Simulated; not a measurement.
BrH2OSi, SMILES O[SiH]Br, a ladder of basis sets

Program: the Python package of the program (0.2.0).

The cells in order, each with its output:

**Cell 1**
```python
import dft as az
```

**Cell 2**
```python
FUNCTIONAL = "pbe0"
```

**Cell 3**
```python
GEOMETRY = """
O    -1.10320    0.16090   -0.46600
Si    0.42450    0.60250   -0.16300
Br    1.51570   -1.30110   -0.15150
H    -1.28220   -0.73150   -0.43410
H     0.49520    1.19560    1.17320
"""
```

**Cell 4**
```python
brh2osi = az.Crystal.molecule()
for line in GEOMETRY.strip().splitlines():
    symbol, *xyz = line.split()
    brh2osi = brh2osi.atom(symbol, [float(v) for v in xyz])

setup = (
    brh2osi.calculation()
    .functional(FUNCTIONAL)
    .spin("collinear", total=1)
)

energies = {}
for basis in ["cc-pVDZ", "cc-pVTZ"]:
    summary = setup.basis(gaussian=basis).run(threads=1).report
    size = summary["n_frozen"] + summary["n_occupied"][0] + summary["n_virtual"][0]
    energies[basis] = (summary["reference_energy_ev"] / 27.211386246, summary["free_energy_ev"] / 27.211386246)
    print(f"{basis:14s} {size:4d} orbitals  reference {energies[basis][0]:14.6f} Ha  total {energies[basis][1]:14.6f} Ha")
```
Output:
```text
cc-pVDZ          69 orbitals  reference   -2939.572540 Ha  total   -2939.572540 Ha
cc-pVTZ         135 orbitals  reference   -2939.700070 Ha  total   -2939.700070 Ha
```

**Cell 5**
```python
last = energies["cc-pVTZ"][1]
for basis, (_, total) in energies.items():
    print(f"{basis:14s} lies {27.211386 * (total - last):9.4f} eV above cc-pVTZ")
```
Output:
```text
cc-pVDZ        lies    3.4703 eV above cc-pVTZ
cc-pVTZ        lies    0.0000 eV above cc-pVTZ
```

Against cc-pVDZ: cc-pVTZ -127.5 mHa. The last step alone is -127.53 mHa. From the first set to the last the time grows from 3.7 to 6.6 s.

The drop along the ladder measures the basis error, and is no property of the molecule. The geometry is a force-field or estimated start, not a minimum of this method, and the last set is no limit. Much of the fall in a total is atomic energy, which cancels in bond and reaction energies. The species is open-shell (spin multiplicity 2). For Al to Cl the sets with a tight d function, cc-pV(X+d)Z, are usual. Hardware and time: 11 s on 1 thread of Arm Neoverse V1 (shared host), peak memory 0.42 GiB.
